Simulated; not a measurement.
# TaMn2: one candidate structure

Aim: relax TaMn2 from this start, cadmium chloride type (R-3m, No. 166), and see where it ends.

Program: an electronic-structure code. Level of theory: DFT PBE, scalar-relativistic, plane waves, PAW. These are calculated values, not measurements.

### 1 Starting point

Symmetry: R-3m, No. 166, trigonal system. Conventional cell: a = 3.140 Å, b = 3.140 Å, c = 14.225 Å, α = 90.00°, β = 90.00°, γ = 120.00°. Ta (site symmetry -3m) has 6 Mn at 2.17 Å as nearest neighbours. Around Mn (site symmetry 3m) lie 3 Ta at 2.17 Å.

As a file:

```
Ta Mn
1.0
     1.56998    0.90643    4.74174
    -1.56998    0.90643    4.74174
     0.00000   -1.81286    4.74174
Ta Mn
1 2
Direct
  0.00000 0.00000 0.00000
  0.75000 0.75000 0.75000
  0.25000 0.25000 0.25000
```

### 2 Probe: one point at the start

input.yaml reads:

```yaml
crystal:
  lattice:
    - [1.56998008, 0.9064284218, 4.7417414629]
    - [-1.56998008, 0.9064284218, 4.7417414629]
    - [0.0, -1.8128568437, 4.7417414629]
  atoms:
    - { symbol: Ta, position: [0.0, 0.0, 0.0] }
    - { symbol: Mn, position: [0.75, 0.75, 0.75], spin: 4.0 }
    - { symbol: Mn, position: [0.25, 0.25, 0.25], spin: 4.0 }
basis:
  ecutwfc: 420
kpoints:
  mp_grid: { grid: [6, 6, 6] }
hamiltonian:
  xc: pbe
scf:
  occupations: { method: gaussian, width: 0.1 }
  lower_state_search: "off"
output:
  forces: true
  stress: true
  eigenvalues: true
  populations: true
magnetization:
  spin_polarized: true
```

Command:

```
> dft run input.yaml --threads 1 --pin off --max-ram 2560MiB --backend cpu --events-out ev --progress --plain --runs-dir out
```

The program printed (excerpt; [...] marks lines left out):

```text
Warning: RAYON_NUM_THREADS=1 ignored (pool sized by the plan → 1); use --threads N
[...]
Pseudopotentials: kind: paw
Pseudopotential: Ta, paw, valence charge 13, recommended cutoff 420 eV (normal), Ta.paw
Pseudopotential: Mn, paw, valence charge 15, recommended cutoff 420 eV (normal), Mn.paw
Functional definition: PBE
[...]
Crystal: 3 atoms, lattice volume = 40.487 Å³
Basis set: ecut = 420 eV, 789 PW (Γ), FFT grids on a1−a3, a2−a3, a3, exchange–correlation on 48×48×72 points (8 copies of the dense FFT grid, shifted against one another)
Bands: 31, of which v1, the nominal top of the filled ones, is band 22 counted from 1 (21 counted from 0)
Symmetry: 12 space group operations
Space group: R-3m (ITA 166), of the structure as read, at distance tolerance 3.4e-5 Å
Magnetic group: BNS 166.97 (UNI 1327), of the structure as read, at distance tolerance 3.4e-5 Å
k-points: 32 of 216
[...]
Starting moments: Σ|m| = 8 μB on 2 of 3 sites
[...]
SCF iter   1: F=—  HF=-17723.317902 eV  |F-HF|=—  |Δ(HF+E_count)|=         —  Δρ=9.89e-2 (↑9.10e-2 ↓9.89e-2)  dr2=5.12e0  dr2_m=2.93e0  M=4.843 μB ∫|m|=5.692 μB  β_m=0.30  ethr=3.10e-3  ⟨swp⟩=5.9  Hψ=7690  notcnv=0
[...]
spin=Collinear: Kerker preconditioning applied to the charge; magnetization (m = ρ↑ − ρ↓) channel mixes plain (no charge-response kernel on spin).
[...]
SCF iter  13: F=-17723.112985 eV  HF=-17723.112985 eV  |F-HF|=1.67e-9  |Δ(HF+E_count)|=   6.65e-9  Δρ=2.79e-6 (↑2.07e-6 ↓2.79e-6)  dr2=5.07e-9  dr2_m=5.98e-10  M=3.624 μB ∫|m|=4.364 μB  ethr=1.66e-10  ⟨swp⟩=2.8  Hψ=6320  notcnv=0
[...]
SCF converged after 13 iterations
an eigenvalue changed by more than its tolerance at an iteration that met the thresholds in force, so the SCF went on 1 time: the last check found none over its tolerance
Magnetization: 3.6236 μB (23.3118 up, 19.6882 down)
Absolute magnetization: 4.3646 μB (∫|ρ↑−ρ↓|, with the PAW one-centre terms)
Spin contamination: 0.1422 ħ² per cell (⟨S²⟩ above its minimum at these occupations)
Per-site moments (μB) at R_I (Å): [(-0.19996940714534903, 0.8934893728105594), (1.838713351070746, 0.8934893728105596), (1.8387133510707454, 0.8934893728105594)]
Free energy (F): -17723.112985 eV
[...]
E sigma→0 (E₀):  -17723.106157 eV
Entropy (-TS):   -0.013656 eV (-4.552 meV/atom)
Fermi energy:    19.017617 eV
[...]
--- Forces (eV/Å), atoms counted from 1 ---
  atom   1  Ta    -0.00000000     0.00000000     0.00000000
  atom   2  Mn     0.00000000    -0.00000000     8.80365021
  atom   3  Mn    -0.00000000     0.00000000    -8.80365021
[...]
--- Stress (GPa, compression-positive) ---
       78.592887      -0.000000       0.000000
       -0.000000      78.592887       0.000000
        0.000000       0.000000      59.770322
  P = ⅓ Tr σ = 72.3187 GPa (723.187 kbar)
--- Band table (eV; the first three rows and the last of 64) ---
[...]
--- Löwdin populations: 3 sites ---
  site symbol       q [e]    m [muB]
     0     Ta     13.0846    -0.4812
     1     Mn     14.8282     2.0685
     2     Mn     14.8282     2.0685
  spilling = 0.006024 (of n_electrons = 43.000000)
```

Run time: 9.8 s. Hardware: 1 thread of Intel Xeon Platinum 8488C (Sapphire Rapids), shared host; peak memory 0.4 GiB.

Per atom:

```csv
atom,moment in the atom's sphere (μB),Löwdin electrons
Ta1,-0.20,13.08
Mn2,1.84,14.83
Mn3,1.84,14.83
```

The Löwdin counts miss 0.26 of the 43 electrons, which the atomic orbitals do not span, so they are no charges.

From the probe: pressure 72.3 GPa, largest force 8.80 eV/Å, gap on this mesh none (metal). With stress or forces this large, a rough relaxation on a coarse mesh goes ahead of the careful one.

### 3 A loose first relaxation

Changes to input.yaml since step 2:

```diff
@@ -6,5 +6,5 @@
   atoms:
-    - { symbol: Ta, position: [0.0, 0.0, 0.0] }
-    - { symbol: Mn, position: [0.75, 0.75, 0.75], spin: 4.0 }
-    - { symbol: Mn, position: [0.25, 0.25, 0.25], spin: 4.0 }
+    - { symbol: Ta, position: [0.0, 0.0, 0.0], spin: -0.22 }
+    - { symbol: Mn, position: [0.75, 0.75, 0.75], spin: 2.02 }
+    - { symbol: Mn, position: [0.25, 0.25, 0.25], spin: 2.02 }
 basis:
@@ -25 +25,6 @@
   spin_polarized: true
+relax:
+  adjacent_minimum: "off"
+  f_tol: 0.04
+  max_steps: 70
+  cell: { stress_tol: 0.4 }
```

Command:

```
> dft run input.yaml --threads 1 --pin off --max-ram 2560MiB --backend cpu --events-out ev --progress --plain --runs-dir out
```

The program printed:

```text
Warning: RAYON_NUM_THREADS=1 ignored (pool sized by the plan → 1); use --threads N
basis.fft_grid_basis auto: the FFT boxes are laid along the combinations [[1, 0, -1], [0, 1, -1], [0, 0, 1]] of the cell's own vectors, 3.140, 3.140 and 5.076 Å long. The dense box has 24×24×36 points. Along the cell's own vectors, as sized, it would have 36×36×36, 2.25 times as many. Of the 12 symmetry operations that the crystal satisfies within crystal.symmetry.tolerance (time reversal apart; of a slab, those that keep its plane) the dense box along the cell's own vectors carries 12, and the one as laid loses 8 of those. basis.fft_grid_basis: typed keeps the cell's own vectors: state it where this run's energies or levels are differenced outside the engine with another run's, or held beside a run that keeps those vectors.
Engine: dft, x86_64-unknown-linux-gnu
[... 4 set-up lines as earlier in the session ...]
  parameter kappa = 0.804
  parameter beta = 0.06672455060314922
  exchange = pbe_x(kappa = kappa, mu = beta*pi^2/3)
  correlation = pbe_c(beta = beta)
Crystal: 3 atoms, lattice volume = 40.487 Å³
Basis set: ecut = 420 eV, 789 PW (Γ), FFT grids on a1−a3, a2−a3, a3, exchange–correlation on 48×48×72 points (8 copies of the dense FFT grid, shifted against one another)
Bands: 29, of which v1, the nominal top of the filled ones, is band 22 counted from 1 (21 counted from 0)
[... 2 set-up lines as earlier in the session ...]
Magnetic group: BNS 166.97 (UNI 1327), of the structure as read, at distance tolerance 3.4e-5 Å
k-points: 32 of 216
Non-local potential: Ta, projectors of the file, l = 0: 3, l = 1: 2, l = 2: 2, l = 3: 1
Non-local potential: Mn, projectors of the file, l = 0: 3, l = 1: 2, l = 2: 3, l = 3: 1
PAW form: soft (Blöchl's): semilocal exchange-correlation on the pseudo side does not see the compensation charge
PAW one-centre angular grid: Ta, 590 points (default); XC on 64 Gauss nodes
PAW one-centre angular grid: Mn, 590 points (default); XC on 64 Gauss nodes
Initial density: superposition of atomic densities (chi_scale 0.1, normalization cell)
Starting moments: Σ|m| = 4.26 μB on 3 of 3 sites
Initial wavefunctions: pseudopotential atomic-orbital guess
Functional: x = pbe(κ = 0.804, μ = 0.2195149727645171), c = pbe(β = 0.06672455060314922)
SCF iter   1: F=—  HF=-17724.050810 eV  |F-HF|=—  |Δ(HF+E_count)|=         —  Δρ=3.59e-2 (↑3.54e-2 ↓3.59e-2)  dr2=4.70e0  dr2_m=4.57e-2  M=3.654 μB ∫|m|=4.069 μB  β_m=1.00  ethr=3.10e-3  ⟨swp⟩=5.8  Hψ=7056  notcnv=0
preconditioner: auto → Kerker (q_TF=auto, 2.756 Å⁻¹)  [metal: Δε(μ)=0.010 eV  Ē_g=5.642 eV  σ=0.100 eV  W_gap=0.06  n_scr=16 (ndim 8)  ℏωp=25.4 eV  f_vac=0.000  D(μ)=3.53/eV (n_scr^D=34)]
spin=Collinear: Kerker preconditioning applied to the charge; magnetization (m = ρ↑ − ρ↓) channel mixes plain (no charge-response kernel on spin).
SCF iter   2: F=—  HF=-17723.779299 eV  |F-HF|=—  |Δ(HF+E_count)|=   2.72e-1  Δρ=2.73e-2 (↑2.73e-2 ↓2.53e-2)  dr2=3.02e0  dr2_m=1.06e-2  M=3.632 μB ∫|m|=4.212 μB  β_m=1.00  ethr=3.10e-3  ⟨swp⟩=2.0  Hψ=2699  notcnv=0  defer=110
SCF iter   3: F=—  HF=-17723.065907 eV  |F-HF|=—  |Δ(HF+E_count)|=   7.13e-1  Δρ=8.63e-3 (↑8.63e-3 ↓7.28e-3)  dr2=7.45e-2  dr2_m=1.46e-3  M=3.572 μB ∫|m|=4.237 μB  β_m=1.00  ethr=3.10e-3  ⟨swp⟩=2.7  Hψ=2816  notcnv=0  defer=110
SCF iter   4: F=—  HF=-17723.082420 eV  |F-HF|=—  |Δ(HF+E_count)|=   1.65e-2  Δρ=6.54e-3 (↑6.54e-3 ↓5.18e-3)  dr2=3.02e-2  dr2_m=7.87e-4  M=3.574 μB ∫|m|=4.268 μB  β_m=1.00  ethr=1.73e-4  ⟨swp⟩=1.7  Hψ=2480  notcnv=0  defer=107
SCF iter   5: F=—  HF=-17723.100115 eV  |F-HF|=—  |Δ(HF+E_count)|=   1.77e-2  Δρ=3.07e-3 (↑2.11e-3 ↓3.07e-3)  dr2=8.31e-3  dr2_m=4.06e-4  M=3.587 μB ∫|m|=4.296 μB  β_m=1.00  ethr=7.03e-5  ⟨swp⟩=2.0  Hψ=3484  notcnv=0  defer=107
SCF iter   6: F=—  HF=-17723.106431 eV  |F-HF|=—  |Δ(HF+E_count)|=   6.32e-3  Δρ=2.26e-3 (↑1.59e-3 ↓2.26e-3)  dr2=3.62e-3  dr2_m=1.23e-4  M=3.595 μB ∫|m|=4.312 μB  β_m=1.00  ethr=1.93e-5  ⟨swp⟩=2.1  Hψ=2650  notcnv=0  defer=107
SCF iter   7: F=—  HF=-17723.108178 eV  |F-HF|=—  |Δ(HF+E_count)|=   1.75e-3  Δρ=5.94e-4 (↑5.66e-4 ↓5.94e-4)  dr2=1.53e-4  dr2_m=5.48e-5  M=3.600 μB ∫|m|=4.322 μB  β_m=0.30  ethr=8.42e-6  ⟨swp⟩=2.5  Hψ=2992  notcnv=0  defer=107
Mixer restart at iter 7: flushing history
spin-set hold released at iteration 7 (site moments contracting): the magnetisation degrees of freedom join the quasi-Newton model from the next iteration; the mixer history was flushed
SCF iter   8: F=—  HF=-17723.110464 eV  |F-HF|=—  |Δ(HF+E_count)|=   2.29e-3  Δρ=6.32e-4 (↑6.32e-4 ↓5.85e-4)  dr2=1.02e-4  dr2_m=9.03e-5  M=3.603 μB ∫|m|=4.328 μB  β_m=0.65  ethr=3.56e-7  ⟨swp⟩=2.0  Hψ=2900  notcnv=0  defer=107
SCF iter   9: F=—  HF=-17723.112945 eV  |F-HF|=—  |Δ(HF+E_count)|=   2.48e-3  Δρ=5.33e-4 (↑5.33e-4 ↓4.92e-4)  dr2=1.33e-5  dr2_m=9.45e-5  M=3.616 μB ∫|m|=4.350 μB  β_m=0.82  ethr=2.38e-7  ⟨swp⟩=2.3  Hψ=3172  notcnv=0  defer=107
SCF iter  10: F=—  HF=-17723.112985 eV  |F-HF|=—  |Δ(HF+E_count)|=   3.98e-5  Δρ=2.28e-4 (↑2.28e-4 ↓5.97e-5)  dr2=1.18e-5  dr2_m=6.95e-6  M=3.622 μB ∫|m|=4.360 μB  β_m=0.89  ethr=3.08e-8  ⟨swp⟩=2.3  Hψ=3057  notcnv=0  defer=107
SCF iter  11: F=—  HF=-17723.112999 eV  |F-HF|=—  |Δ(HF+E_count)|=   1.37e-5  Δρ=2.77e-4 (↑2.77e-4 ↓2.72e-4)  dr2=1.05e-4  dr2_m=1.22e-7  M=3.623 μB ∫|m|=4.363 μB  β_m=0.64  ethr=2.74e-8  ⟨swp⟩=2.4  Hψ=3205  notcnv=0  defer=107  recentre
SCF iter  12: F=—  HF=-17723.112985 eV  |F-HF|=—  |Δ(HF+E_count)|=   1.42e-5  Δρ=7.38e-5 (↑7.38e-5 ↓3.50e-5)  dr2=6.55e-7  dr2_m=1.05e-6  M=3.623 μB ∫|m|=4.362 μB  β_m=0.82  ethr=2.74e-8  ⟨swp⟩=2.0  Hψ=2966  notcnv=0  defer=107
SCF iter  13: F=—  HF=-17723.112985 eV  |F-HF|=—  |Δ(HF+E_count)|=   2.48e-7  Δρ=2.92e-5 (↑2.92e-5 ↓5.95e-6)  dr2=3.82e-7  dr2_m=6.16e-8  M=3.623 μB ∫|m|=4.363 μB  β_m=0.91  ethr=1.52e-9  ⟨swp⟩=2.1  Hψ=2423  notcnv=0  defer=107
iter 14 did not close the SCF: its close was put off until two iterations running show no level that it waits for move by more than its bar (scf_convergence_deferred on its scf_iter line)
SCF iter  14: F=-17723.112985 eV  HF=-17723.112985 eV  |F-HF|=4.09e-9  |Δ(HF+E_count)|=   2.64e-8  Δρ=3.71e-6 (↑3.71e-6 ↓1.47e-6)  dr2=3.91e-9  dr2_m=1.72e-9  M=3.624 μB ∫|m|=4.364 μB  β_m=0.88  ethr=2.33e-10  ⟨swp⟩=8.9  Hψ=8038  notcnv=0
iter 15 did not close the SCF: its close was put off until two iterations running show no level that it waits for move by more than its bar (scf_convergence_deferred on its scf_iter line)
SCF iter  15: F=-17723.112985 eV  HF=-17723.112985 eV  |F-HF|=7.82e-10  |Δ(HF+E_count)|=  5.82e-11  Δρ=9.45e-7 (↑8.10e-7 ↓9.45e-7)  dr2=1.08e-9  dr2_m=1.58e-11  M=3.624 μB ∫|m|=4.364 μB  β_m=0.94  ethr=9.09e-12  ⟨swp⟩=2.0  Hψ=5261  notcnv=0
SCF iter  16: F=-17723.112985 eV  HF=-17723.112985 eV  |F-HF|=2.18e-11  |Δ(HF+E_count)|=  4.37e-11  Δρ=1.81e-7 (↑1.81e-7 ↓1.77e-7)  dr2=4.00e-11  dr2_m=7.09e-13  M=3.624 μB ∫|m|=4.364 μB  ethr=2.51e-12  ⟨swp⟩=1.1  Hψ=4038  notcnv=0
SCF 1 converged in 16 iterations: F = -17723.112985 eV  dr2 = 4.00e-11
relax step   1: F+E_penalty+E_count = -17723.11298498 eV  Δ(F+E_penalty+E_count) = +0.000e0 eV  max|allowed force component| = 8.804e0 eV/Å  Δτ_max = 0.0000 Å  P = +72.318 GPa  Ω = 40.487 Å³  (16 SCF iters, dr2 threshold 1.00e-7 eV, accepted)
[... from here on, the SCF cycles and remarks between the steps are left out ...]
relax step   2: F+E_penalty+E_count = -17726.69704389 eV  Δ(F+E_penalty+E_count) = -3.584e0 eV  max|allowed force component| = 4.678e0 eV/Å  Δτ_max = 0.1947 Å  P = +24.163 GPa  Ω = 43.930 Å³  energy of the carried Pulay correction = -1.640e-3 eV  (12 SCF iters, dr2 threshold 3.00e-7 eV, accepted)
relax step   3: F+E_penalty+E_count = -17728.15152407 eV  Δ(F+E_penalty+E_count) = -1.454e0 eV  max|allowed force component| = 1.592e0 eV/Å  Δτ_max = 0.1948 Å  P = +3.514 GPa  Ω = 44.707 Å³  energy of the carried Pulay correction = -1.992e-3 eV  (12 SCF iters, dr2 threshold 3.00e-7 eV, accepted)
relax step   4: F+E_penalty+E_count = -17728.64369519 eV  Δ(F+E_penalty+E_count) = -4.922e-1 eV  max|allowed force component| = 5.012e-1 eV/Å  Δτ_max = 0.1553 Å  P = -0.167 GPa  Ω = 42.940 Å³  energy of the carried Pulay correction = -1.182e-3 eV  (13 SCF iters, dr2 threshold 3.00e-7 eV, accepted)
relax step   5: F+E_penalty+E_count = -17728.71242856 eV  Δ(F+E_penalty+E_count) = -6.873e-2 eV  max|allowed force component| = 4.228e-1 eV/Å  Δτ_max = 0.0277 Å  P = -2.056 GPa  Ω = 43.247 Å³  energy of the carried Pulay correction = -1.325e-3 eV  (11 SCF iters, dr2 threshold 3.00e-7 eV, accepted)
relax step   6: F+E_penalty+E_count = -17728.79475805 eV  Δ(F+E_penalty+E_count) = -8.233e-2 eV  max|allowed force component| = 2.690e-1 eV/Å  Δτ_max = 0.0528 Å  P = -2.296 GPa  Ω = 42.919 Å³  energy of the carried Pulay correction = -1.172e-3 eV  (12 SCF iters, dr2 threshold 3.00e-7 eV, accepted)
relax step   7: F+E_penalty+E_count = -17728.80481240 eV  Δ(F+E_penalty+E_count) = -1.005e-2 eV  max|allowed force component| = 2.257e-3 eV/Å  Δτ_max = 0.0153 Å  P = -1.195 GPa  Ω = 42.546 Å³  energy of the carried Pulay correction = -9.970e-4 eV  (9 SCF iters, dr2 threshold 3.00e-7 eV, accepted)
relax step   8: F+E_penalty+E_count = -17728.80567228 eV  Δ(F+E_penalty+E_count) = -8.599e-4 eV  max|allowed force component| = 1.816e-2 eV/Å  Δτ_max = 0.0003 Å  P = +0.674 GPa  Ω = 42.185 Å³  energy of the carried Pulay correction = -8.255e-4 eV  (8 SCF iters, dr2 threshold 3.00e-7 eV, accepted)
relax step   9: F+E_penalty+E_count = -17728.80596114 eV  Δ(F+E_penalty+E_count) = -2.889e-4 eV  max|allowed force component| = 2.065e-3 eV/Å  Δτ_max = 0.0009 Å  P = -0.016 GPa  Ω = 42.313 Å³  energy of the carried Pulay correction = -8.867e-4 eV  (7 SCF iters, dr2 threshold 3.00e-7 eV, accepted)
relax step  10: F+E_penalty+E_count = -17728.82590858 eV  Δ(F+E_penalty+E_count) = -1.995e-2 eV  max|allowed force component| = 1.543e-3 eV/Å  Δτ_max = 0.0000 Å  P = +0.687 GPa  Ω = 42.313 Å³  stress off target by 1.97e0 GPa  SCF on the basis re-selected at this cell (its energy is not comparable with the rows above)  (8 SCF iters)
relax step  11: F+E_penalty+E_count = -17728.82857766 eV  Δ(F+E_penalty+E_count) = -2.669e-3 eV  max|allowed force component| = 6.852e-3 eV/Å  Δτ_max = 0.0006 Å  P = +0.081 GPa  Ω = 42.402 Å³  energy of the carried Pulay correction = -3.245e-5 eV  (7 SCF iters, dr2 threshold 3.00e-7 eV, accepted)
relax step  12: F+E_penalty+E_count = -17728.82902299 eV  Δ(F+E_penalty+E_count) = -4.453e-4 eV  max|allowed force component| = 5.727e-3 eV/Å  Δτ_max = 0.0003 Å  P = +0.028 GPa  Ω = 42.394 Å³  energy of the carried Pulay correction = -3.071e-5 eV  (7 SCF iters, dr2 threshold 3.00e-7 eV, accepted)
relax step  13: F+E_penalty+E_count = -17728.82906896 eV  Δ(F+E_penalty+E_count) = -4.597e-5 eV  max|allowed force component| = 5.441e-3 eV/Å  Δτ_max = 0.0000 Å  P = +0.027 GPa  Ω = 42.394 Å³  stress off target by 1.43e-1 GPa  SCF on the basis re-selected at this cell (its energy is not comparable with the rows above)  (6 SCF iters)
basis re-selected at this cell: Δ(F+E_penalty+E_count) = -4.597e-5 eV, ΔP = -0.000 GPa vs the last step (what re-selecting the basis moved, of the pressure what is left beyond the Pulay correction that the steps carried, after the strain that the cell walked since its last selection, with what the two solves' SCF thresholds leave and, on support functions, any second-order correction that the steps lacked; it is no measure of the basis error at this ecutwfc). This SCF's stress stands 1.43e-1 GPa from its target on what of the cell is left free (relax.cell.stress_tol is 4.00e-1 GPa) and its largest allowed force component is 5.44e-3 eV/Å (relax.f_tol is 4.00e-2 eV/Å): within both
SCF converged after 6 iterations
Magnetization: 2.2292 μB (22.6146 up, 20.3854 down)
Absolute magnetization: 2.6972 μB (∫|ρ↑−ρ↓|, with the PAW one-centre terms)
Spin contamination: 0.1046 ħ² per cell (⟨S²⟩ above its minimum at these occupations)
Per-site moments (μB) at R_I (Å): [(-0.13604082275708, 1.0768700357823702), (1.1748752593406653, 0.9855875585930362), (1.1748752593406646, 0.9855875585930362)]
Free energy (F): -17728.829069 eV
Harris-Foulkes:  -17728.829069 eV  (|F-HF|=4.47e-10)
Internal energy: -17728.810832 eV  (E = F + TS)
E sigma→0 (E₀):  -17728.819950 eV
Entropy (-TS):   -0.018237 eV (-6.079 meV/atom)
Fermi energy:    18.301061 eV
--- Per-component energies (eV) ---
  E_band       = -484.765418
  E_kinetic    = 981.679855
  E_local      = -4308.803263  (includes V_loc(G=0)·N_el)
  E_nonlocal   = 495.007551
  E_hartree    = 1776.464005
  E_xc         = -447.776983
  E_vxc        = -497.718988  (∫ρ·V_xc dr)
  E_paw        = -10994.778276  (= ΣΔE_a)
  E_vpaw       = -707.860215  (= ΣTr[D̂ρ^β])
  E_aug_tail   = 0.000168  (compensation charges beyond the density's cutoff)
  E_ewald      = -5230.603888
  E_smearing   = -0.018237  (= −TS)
  E_closure    = 0.000000  (closes the sum)
  Σ components = -17728.829069   (vs F -17728.829069, Δ=0.00e0)
--- Forces (eV/Å), atoms counted from 1 ---
  atom   1  Ta     0.00000000     0.00000000    -0.00000000
  atom   2  Mn     0.00000000    -0.00000000     0.00544111
  atom   3  Mn     0.00000000     0.00000000    -0.00544111
  max |Σ_I F_I| component: 1.73e-18 eV/Å
--- Stress (GPa, compression-positive) ---
       -0.030224       0.000000      -0.000000
        0.000000      -0.030224      -0.000000
       -0.000000      -0.000000       0.142884
  P = ⅓ Tr σ = 0.0275 GPa (0.275 kbar)
--- Band table (eV; the first three rows and the last of 64) ---
  k-point 0 ↑: bands = ["-61.3686", "-61.2533", "-49.2409", "-30.1603", "-30.1347", "-30.1347", "-29.9946", "-29.9946", "-29.8082", "-15.8488", "-15.3481", "-15.3481", "10.1338", "13.4827", "14.2962", "16.1405", "16.1405", "16.3744", "16.3744", "17.2882", "17.2882", "17.8712", "18.5521", "18.8791", "18.8791", "19.5133", "19.5133", "20.0129", "22.6193"]
[... 3 lines left out ...]
--- Relaxed structure (11 steps of the walk, 11 accepted, 2 SCFs on fresh bases) ---
  F+E_penalty+E_count = -17728.82906896 eV   max|allowed force component| = 5.441e-3 eV/Å   (the final SCF, on the basis selected at the relaxed cell)
  cell:  # Å, volume = 42.3938 Å³
    - [1.4733096084725532, 0.8506156990314736, 5.637980948899743]
    - [-1.4733096084725532, 0.8506156990314736, 5.637980948899743]
    - [2.2362479733372417e-17, -1.7012313981223983, 5.637980948890775]
  atoms:
    - { symbol: Ta, position: [2.4389400528118143e-19, 2.4389400528118157e-19, 2.4389400523268045e-19] }
    - { symbol: Mn, position: [0.783739000686075, 0.7837390006860749, 0.783739000686075] }
    - { symbol: Mn, position: [0.2162609993139249, 0.2162609993139249, 0.2162609993139249] }
--- Löwdin populations: 3 sites ---
  site symbol       q [e]    m [muB]
     0     Ta     12.9399    -0.2733
     1     Mn     14.8243     1.2691
     2     Mn     14.8243     1.2691
  spilling = 0.009568 (of n_electrons = 43.000000)
```

Run time: 73 s. Hardware: 1 thread of Intel Xeon Platinum 8488C (Sapphire Rapids), shared host; peak memory 0.42 GiB.

The steps of the relaxation:

| step | E - E(step 1) (eV/cell) | largest force component (eV/Å) | pressure (GPa) | volume (Å³) |
| --- | --- | --- | --- | --- |
| 1 | 0.0000 | 8.8036 | 72.32 | 40.49 |
| 2 | -3.5841 | 4.6780 | 24.16 | 43.93 |
| 3 | -5.0385 | 1.5920 | 3.51 | 44.71 |
| 4 | -5.5307 | 0.5012 | -0.17 | 42.94 |
| 5 | -5.5994 | 0.4228 | -2.06 | 43.25 |
| 6 | -5.6818 | 0.2690 | -2.30 | 42.92 |
| 7 | -5.6918 | 0.0023 | -1.19 | 42.55 |
| 8 | -5.6927 | 0.0182 | 0.67 | 42.18 |
| 9 | -5.6930 | 0.0021 | -0.02 | 42.31 |
| 10 | -5.7129 | 0.0015 | 0.69 | 42.31 |
| 11 | -5.7156 | 0.0069 | 0.08 | 42.40 |
| 12 | -5.7160 | 0.0057 | 0.03 | 42.39 |
| 13 | -5.7161 | 0.0054 | 0.03 | 42.39 |

Step 1 is the start. Steps 10, 13 each repeat the geometry before them on a plane-wave basis chosen anew, so the energy can jump there without any move.

Lengths and angles in the start's conventional setting:

|  | before | after | change |
| --- | --- | --- | --- |
| a (Å) | 3.140 | 2.947 | -6.2 % |
| b (Å) | 3.140 | 2.947 | -6.2 % |
| c (Å) | 14.225 | 16.914 | +18.9 % |
| volume (Å³/atom) | 13.50 | 14.13 | +4.7 % |
| shortest distance (Å) | 2.166 | 2.389 | +10.3 % |
| space group (0.01 Å) | R-3m | R-3m | same |

Forces and stress were held to the start's 12 operations: a distortion of lower symmetry was not tested.

By site:

```csv
atom,moment in the atom's sphere (μB),Löwdin electrons
Ta1,-0.14,12.94
Mn2,1.17,14.82
Mn3,1.17,14.82
```

The Löwdin counts miss 0.41 of the 43 electrons, which the atomic orbitals do not span, so they are no charges.

(Continued in part 2 of 2.)
